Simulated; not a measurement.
# InHg: the cost of one run

Method: DFT PBEsol, scalar-relativistic.

## Step 1: The structure to begin with

Symmetry: R-3m, No. 166, trigonal system. The conventional cell has a = 3.572 Å, b = 3.572 Å, c = 13.168 Å, α = 90.00°, β = 90.00°, γ = 120.00°. In (site symmetry -3m) is surrounded by 6 Hg at 3.01 Å. Around Hg (site symmetry -3m) lie 6 In at 3.01 Å.

Coordinates:

```
In Hg
1.0
     1.78600    1.03115    4.38933
    -1.78600    1.03115    4.38933
     0.00000   -2.06230    4.38933
In Hg
1 1
Cartesian
  0.0000 0.0000 6.5840
  0.0000 0.0000 0.0000
```

Atoms are numbered in the order of the input: In1, Hg2.

## Step 2: The deformed structure

Space group R-3m before, R-3m after.

## Step 3: Full-potential LAPW

input.yaml

```yaml
crystal:
  lattice:
    - [1.803861587, 1.0414599729, 4.38933]
    - [-1.803861587, 1.0414599729, 4.38933]
    - [0.0, -2.0829199458, 4.38933]
  atoms:
    - { symbol: In, position: [0.5, 0.5, 0.5] }
    - { symbol: Hg, position: [0.0, 0.0, 0.0] }
kpoints:
  mp_grid: { grid: [11, 11, 11] }
  band_path:
    path:
      - [0.0, 0.0, 0.0]
      - [0.5, 0.5, 0.5]
      - [0.7958017021, 0.2041982979, 0.5]
      - [0.5, -0.2041982979, 0.2041982979]
      - [0.5, 0.0, 0.0]
      - [0.0, 0.0, 0.0]
      - [0.3520991489, -0.3520991489, 0.0]
      - [0.6479008511, 0.0, 0.3520991489]
      - [0.5, 0.0, 0.5]
    npoints: 5
scf:
  occupations: { method: fermi_dirac, width: 0.05 }
hamiltonian:
  xc: pbesol
  pseudopotentials: { kind: all_electron, lapw: { basis_error: 0.001 } }
output:
  forces: true
  stress: true
  eigenvalues: true
```

Command:

```
dft run input.yaml --threads 1 --pin off --max-ram 3072MiB --backend cpu --events-out ev --progress --plain --runs-dir out
```

Q: Estimate wall time and peak memory on 1 thread of Arm Neoverse V2, shared host.

About 52 s, with a peak of 0.66 GiB.
